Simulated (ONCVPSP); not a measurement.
# Sb, ONCV: a sweep of the debl of the d channel, part 2 of 2

Aim: generate and test one potential in full, then change the debl of the d channel and see what happens to hardness, ghosts and transferability.

ONCVPSP 4.0.1; first potential PBE, scalar-relativistic. The steps go on from the part before.

**6. Variant: debl of the d channel (Ha) = 1.05**

Sb.dat reads:

```
# ATOM AND REFERENCE CONFIGURATION
# atsym  z   nc   nv     iexc    psfile
  Sb 51.00    6    5        4      upf
#
#   n    l    f
    1    0    2.00
    2    0    2.00
    2    1    6.00
    3    0    2.00
    3    1    6.00
    3    2   10.00
    4    0    2.00
    4    1    6.00
    4    2   10.00
    5    0    2.00
    5    1    1.00
#
# PSEUDOPOTENTIAL AND OPTIMIZATION
# lmax
    3
#
#   l,   rc,      ep,       ncon, nbas, qcut
    0    1.10    0.00    4    8   10.90
    1    1.55    0.00    3    8    9.10
    2    1.35    0.00    4    9   10.70
    3    1.70    0.18    4    9    6.50
#
# LOCAL POTENTIAL
# lloc, lpopt,  rc(5),   dvloc0
    4    5    0.90    6.00
#
# VANDERBILT-KLEINMAN-BYLANDER PROJECTORs
# l, nproj, debl
    0    3    3.00
    1    2    0.30
    2    3    1.05
    3    2    0.40
#
# MODEL CORE CHARGE
# icmod, fcfact, rcfact
    0    0.00    0.00
#
# LOG DERIVATIVE ANALYSIS
# epsh1, epsh2, depsh
   -8.00    5.00    0.04
#
# OUTPUT GRID
# rlmax, drl
    6.00    0.01
#
# TEST CONFIGURATIONS
# ncnf
    4
# nvcnf
#   n    l    f
    5
    4    0    2.00
    4    1    6.00
    4    2   10.00
    5    0    2.00
    5    1    3.00
#
    5
    4    0    2.00
    4    1    6.00
    4    2   10.00
    5    0    2.00
    5    1    2.00
#
    5
    4    0    2.00
    4    1    6.00
    4    2   10.00
    5    0    2.00
    5    1    0.00
#
    5
    4    0    1.00
    4    1    6.00
    4    2   10.00
    5    0    2.00
    5    1    3.00
#
```

The run is started by

```sh
$ oncvpsp.x < Sb.dat > Sb.out
```

The output, Sb.out (without the consistency checks and plot data):

```text
ONCVPSP  (Optimized Norm-Conservinng Vanderbilt PSeudopotential)
scalar-relativistic version 4.0.1

[... all-electron levels as in step 2 ...]

Begin loop to  construct optimized pseudo wave functions
and semi-local pseudopoentials for all angular momenta

   Wellstate for l =  0  n =  7
     eigenvalue =   1.9189
     asymptotic potential =   2.4189
     half-point radius =  3.0007

Calculating optimized projector #   1

 for l=   0

    Fraction of norm inside rc  0.876610
    Optimizing pswf for qcut=  10.92 a_B^-1,  ecut=  59.59 Ha
    Residual kinetic energy error=  1.56D-05 Ha

    Energy error per electron        Cutoff
         Ha          eV             Ha
         0.01000     0.27211       39.28
         0.00100     0.02721       47.57
         0.00010     0.00272       54.14
         0.00001     0.00027       70.59

Calculating optimized projector #   2

 for l=   0

    Fraction of norm inside rc  0.060777
    Optimizing pswf for qcut=  10.92 a_B^-1,  ecut=  59.59 Ha
    Residual kinetic energy error=  1.15D-05 Ha

    Energy error per electron        Cutoff
         Ha          eV             Ha
         0.01000     0.27211       34.82
         0.00100     0.02721       45.26
         0.00010     0.00272       53.04
         0.00001     0.00027       60.21

Calculating optimized projector #   3

 for l=   0

    Fraction of norm inside rc  0.021061
    Optimizing pswf for qcut=  10.92 a_B^-1,  ecut=  59.59 Ha
    Residual kinetic energy error=  9.71D-06 Ha

    Energy error per electron        Cutoff
         Ha          eV             Ha
         0.01000     0.27211       31.91
         0.00100     0.02721       43.55
         0.00010     0.00272       52.24
         0.00001     0.00027       59.58

Calculating optimized projector #   1

 for l=   1

    Fraction of norm inside rc  0.976098
    Optimizing pswf for qcut=   9.09 a_B^-1,  ecut=  41.29 Ha
    Residual kinetic energy error=  4.76D-08 Ha

    Energy error per electron        Cutoff
         Ha          eV             Ha
         0.01000     0.27211       21.08
         0.00100     0.02721       26.47
         0.00010     0.00272       30.99
         0.00001     0.00027       34.62

Calculating optimized projector #   2

 for l=   1

    Fraction of norm inside rc  0.105694
    Optimizing pswf for qcut=   9.09 a_B^-1,  ecut=  41.29 Ha
    Residual kinetic energy error=  4.33D-08 Ha

    Energy error per electron        Cutoff
         Ha          eV             Ha
         0.01000     0.27211       17.10
         0.00100     0.02721       22.74
         0.00010     0.00272       27.65
         0.00001     0.00027       31.63

WARNING wellstate: negative energy specified for n= 5 l=  2
WARNING scattering state with energy  0.25000000
WARNING will be used for the first projector

   Wellstate for l =  2  n =  6
     eigenvalue =   0.2500
     asymptotic potential =   0.7500
     half-point radius =  5.4466

   Wellstate for l =  2  n =  6
     eigenvalue =   1.3000
     asymptotic potential =   1.8000
     half-point radius =  3.1026

Calculating optimized projector #   1

 for l=   2

    Fraction of norm inside rc  0.811680
    Optimizing pswf for qcut=  10.71 a_B^-1,  ecut=  57.31 Ha
    Residual kinetic energy error=  3.40D-06 Ha

    Energy error per electron        Cutoff
         Ha          eV             Ha
         0.01000     0.27211       35.32
         0.00100     0.02721       43.16
         0.00010     0.00272       49.51
         0.00001     0.00027       54.54

Calculating optimized projector #   2

 for l=   2

    Fraction of norm inside rc  0.030148
    Optimizing pswf for qcut=  10.71 a_B^-1,  ecut=  57.31 Ha
    Residual kinetic energy error=  7.98D-07 Ha

    Energy error per electron        Cutoff
         Ha          eV             Ha
         0.01000     0.27211       26.39
         0.00100     0.02721       36.61
         0.00010     0.00272       44.97
         0.00001     0.00027       51.29

Calculating optimized projector #   3

 for l=   2

    Fraction of norm inside rc  0.042796
    Optimizing pswf for qcut=  10.71 a_B^-1,  ecut=  57.31 Ha
    Residual kinetic energy error=  2.27D-06 Ha

    Energy error per electron        Cutoff
         Ha          eV             Ha
         0.01000     0.27211       29.74
         0.00100     0.02721       39.67
         0.00010     0.00272       47.53
         0.00001     0.00027       53.74

   Wellstate for l =  3  n =  5
     eigenvalue =   0.1800
     asymptotic potential =   0.6800
     half-point radius =  7.4832

   Wellstate for l =  3  n =  5
     eigenvalue =   0.5800
     asymptotic potential =   1.0800
     half-point radius =  4.3082

Calculating optimized projector #   1

 for l=   3

    Fraction of norm inside rc  0.127441
    Optimizing pswf for qcut=   6.49 a_B^-1,  ecut=  21.05 Ha
    Residual kinetic energy error=  2.88D-03 Ha

    Energy error per electron        Cutoff
         Ha          eV             Ha
         0.01000     0.27211       17.78
         0.00100     0.02721       35.76
         0.00010     0.00272      113.87
         0.00001     0.00027      135.82

Calculating optimized projector #   2

 for l=   3

    Fraction of norm inside rc  0.263329
    Optimizing pswf for qcut=   6.49 a_B^-1,  ecut=  21.05 Ha
    Residual kinetic energy error=  1.08D-02 Ha

    Energy error per electron        Cutoff
         Ha          eV             Ha
         0.01000     0.27211       21.35
         0.00100     0.02721       39.28
         0.00010     0.00272      138.38
         0.00001     0.00027      162.90

Construct Vanderbilt / Kleinmman-Bylander projectors

B matrix Hermiticity error, ll=   0
   1   2    1.1734E-03
   1   3    1.0769E-03
   2   3   -1.6053E-04

  Orthonormal projector coefficients  3.0390E+01  3.6494E+00  8.0057E-01

B matrix Hermiticity error, ll=   1
   1   2    6.0682E-04

  Orthonormal projector coefficients  7.3186E+00  1.0632E+00

B matrix Hermiticity error, ll=   2
   1   2   -2.1717E-04
   1   3   -3.8871E-04
   2   3   -3.5307E-05

  Orthonormal projector coefficients  4.5251E+01  8.7901E-01 -6.7723E-01

B matrix Hermiticity error, ll=   3
   1   2   -1.8540E-05

  Orthonormal projector coefficients -2.1087E+01 -4.4773E+00

Pseudoatom total energy -239.070616

Diagnostic tests using Vanderbilt-Kleinman-Bylander pseudopotentials
  1 or more projectors used as specified by nproj input data

   l    rcore       rmatch      e in        delta e   norm test  slope test

   0   1.1012207   1.1346561  -6.1472927   0.0000043   1.0003077   1.0003204
   0   1.1012207   1.1346561  -1.0810536   0.0000363   1.0001319   1.0001065
   0   1.1012207   1.1346561   1.9189464   0.0003097   1.0006896   1.0006896

   1   1.5579633   1.6052665  -4.4179868   0.0000053   1.0002486   1.0002349
   1   1.5579633   1.6052665  -0.7379825   0.0000128   1.0000556   1.0000298

   2   1.3576995   1.3989222  -1.9057627   0.0004613   1.0000434   1.0003385
   2   1.3576995   1.3989222   0.2500000   0.0011485   1.0003710   1.0003710
   2   1.3576995   1.3989222   1.3000000   0.0011258   1.0005647   1.0005647

   3   1.7042250   1.7559690   0.1800000   0.0000147   1.0001079   1.0001079
   3   1.7042250   1.7559690   0.5800000   0.0000106   1.0001559   1.0001559

 Testing for bound ghosts
   n   l    E NL Schr. Eq   E Basis Diag.   E Cutoff

   1   0       -6.147288       -6.147285    288.60
   2   0       -1.081017       -0.948512    288.60

   2   1       -4.417981       -4.417969    125.85
   3   1       -0.737970       -0.708895    125.85

   3   2       -1.905301       -1.905134    301.09

   4   3       -0.170478       -0.000646    169.28

 Testing for highly-localized positive-energy ghosts
       l    <radius>/rc     E Basis Diag.   E Cutoff

       0        0.421691       25.850029    288.60  WARNING - GHOST(+)

       2        0.953257       80.394012    301.09  WARNING - GHOST(+)

Test configuration 0

   n   l     f        eae           eps        diff
   1   0  2.0000-1114.40503870
   2   0  2.0000 -170.15759820
   2   1  6.0000 -152.82527887
   3   0  2.0000  -33.90719696
   3   1  6.0000  -28.25769439
   3   2 10.0000  -19.63884373
   4   0  2.0000   -6.14729266   -6.14728835    4.31D-06
   4   1  6.0000   -4.41798677   -4.41798144    5.33D-06
   4   2 10.0000   -1.90576267   -1.90530138    4.61D-04
   5   0  2.0000   -1.08105357   -1.08101723    3.63D-05
   5   1  1.0000   -0.73798249   -0.73796964    1.28D-05

    Total energies and differences
      AE_ref= -6.48055833D+03  AE_tst= -6.48055833D+03  dif=  0.00D+00
      PS_ref= -2.39070616D+02  PS_tst= -2.39070616D+02  dif= -2.05D-12
      PSP excitation error=  2.05D-12

Test configuration 1

   n   l     f        eae           eps        diff
   1   0  2.0000-1113.71769235
   2   0  2.0000 -169.47480926
   2   1  6.0000 -152.14197159
   3   0  2.0000  -33.22614957
   3   1  6.0000  -27.57660970
   3   2 10.0000  -18.95781436
   4   0  2.0000   -5.46955942   -5.46920721    3.52D-04
   4   1  6.0000   -3.74060781   -3.74023033    3.77D-04
   4   2 10.0000   -1.23138386   -1.23092122    4.63D-04
   5   0  2.0000   -0.47152657   -0.47149771    2.89D-05
   5   1  3.0000   -0.17742736   -0.17741550    1.19D-05

    Total energies and differences
      AE_ref= -6.48055833D+03  AE_tst= -6.48145081D+03  dif= -8.92D-01
      PS_ref= -2.39070616D+02  PS_tst= -2.39963287D+02  dif= -8.93D-01
      PSP excitation error=  1.88D-04

Test configuration 2

   n   l     f        eae           eps        diff
   1   0  2.0000-1114.03413789
   2   0  2.0000 -169.78975401
   2   1  6.0000 -152.45709383
   3   0  2.0000  -33.54052377
   3   1  6.0000  -27.89099726
   3   2 10.0000  -19.27218047
   4   0  2.0000   -5.78291286   -5.78267548    2.37D-04
   4   1  6.0000   -4.05387737   -4.05362162    2.56D-04
   4   2 10.0000   -1.54373569   -1.54326783    4.68D-04
   5   0  2.0000   -0.75847059   -0.75843223    3.84D-05
   5   1  2.0000   -0.44074538   -0.44072585    1.95D-05

    Total energies and differences
      AE_ref= -6.48055833D+03  AE_tst= -6.48114516D+03  dif= -5.87D-01
      PS_ref= -2.39070616D+02  PS_tst= -2.39657574D+02  dif= -5.87D-01
      PSP excitation error=  1.29D-04

Test configuration 3

   n   l     f        eae           eps        diff
   1   0  2.0000-1114.82081685
   2   0  2.0000 -170.56853830
   2   1  6.0000 -153.23674348
   3   0  2.0000  -34.31627465
   3   1  6.0000  -28.66680760
   3   2 10.0000  -20.04791085
   4   0  2.0000   -6.55256835   -6.55294391   -3.76D-04
   4   1  6.0000   -4.82272418   -4.82312684   -4.03D-04
   4   2 10.0000   -2.30697675   -2.30655037    4.26D-04
   5   0  2.0000   -1.42976855   -1.42975842    1.01D-05

    Total energies and differences
      AE_ref= -6.48055833D+03  AE_tst= -6.47966114D+03  dif=  8.97D-01
      PS_ref= -2.39070616D+02  PS_tst= -2.38173202D+02  dif=  8.97D-01
      PSP excitation error= -2.29D-04

Test configuration 4

   n   l     f        eae           eps        diff
   1   0  2.0000-1114.52994504
   2   0  2.0000 -170.24250758
   2   1  6.0000 -152.91230261
   3   0  2.0000  -33.97897477
   3   1  6.0000  -28.32944055
   3   2 10.0000  -19.71078349
   4   0  1.0000   -6.12147512   -6.12196039   -4.85D-04
   4   1  6.0000   -4.37492661   -4.37845337   -3.53D-03
   4   2 10.0000   -1.82073526   -1.81861074    2.12D-03
   5   0  2.0000   -0.84583621   -0.84571643    1.20D-04
   5   1  3.0000   -0.49805154   -0.49819488   -1.43D-04

    Total energies and differences
      AE_ref= -6.48055833D+03  AE_tst= -6.47566456D+03  dif=  4.89D+00
      PS_ref= -2.39070616D+02  PS_tst= -2.34174474D+02  dif=  4.90D+00
      PSP excitation error= -2.37D-03
```

Wall time 6.4 s (1 thread, shared host).

The projector energies used in the d channel were -1.906, 0.250, 1.300 Ha; the program set a typed value aside.

Excitation and ionisation energies from 4s2 4p6 4d10 5s2 5p1, with the error of the potential.

```tsv
valence configuration	charge	ΔE all-electron (eV)	error AE − PS (meV)
4s2 4p6 4d10 5s2 5p3	0	-24.286	+5.1
4s2 4p6 4d10 5s2 5p2	+1	-15.968	+3.5
4s2 4p6 4d10 5s2 5p0	+3	24.414	-6.2
4s1 4p6 4d10 5s2 5p3	+1	133.166	-64
```

With this change the loose cutoff stays at 48 Ha, the largest test error stays at -64 meV and there is no bound ghost.

**7. All runs side by side**

What follows sums up all 2 parts.

Cutoffs, loose and tight: the cutoffs (Ha) at which the residual kinetic energy of the hardest occupied pseudo-wave falls to 1 and 0.1 mHa per electron; empty and scattering waves don't count. The number of plane waves in a given cell goes as the cutoff to the power 3/2; it is given for the loose cutoff, relative to the first potential. Test errors are all-electron less pseudo. The phase difference is the largest within 0.5 Ha of zero, over the channels with partial waves.

```csv
debl of the d channel (Ha),outcome,"cutoff, loose","cutoff, tight","plane waves, relative",bound ghosts,largest test error (meV),phase difference near zero (rad)
0.35 (first),generated,48 Ha,54 Ha,1.00,none,-64,0.001
1.05,generated,48 Ha,54 Ha,1.00,none,-64,0.001
```

The loose cutoff is 48 Ha at 0.35 and 48 Ha at 1.05. The largest test error is 64 meV at 0.35 and 64 meV at 1.05.

The first potential by itself. By total energies transferability is fair: the largest error is 64 meV on 133.2 eV, for 4s1 4p6 4d10 5s2 5p3. That test lies far up in energy; among those under 40 eV, nearer to bonding, the largest error is 6.3 meV. The potential is hard: the looser tolerance needs 48 Ha. The program's ghost test flags no bound state.
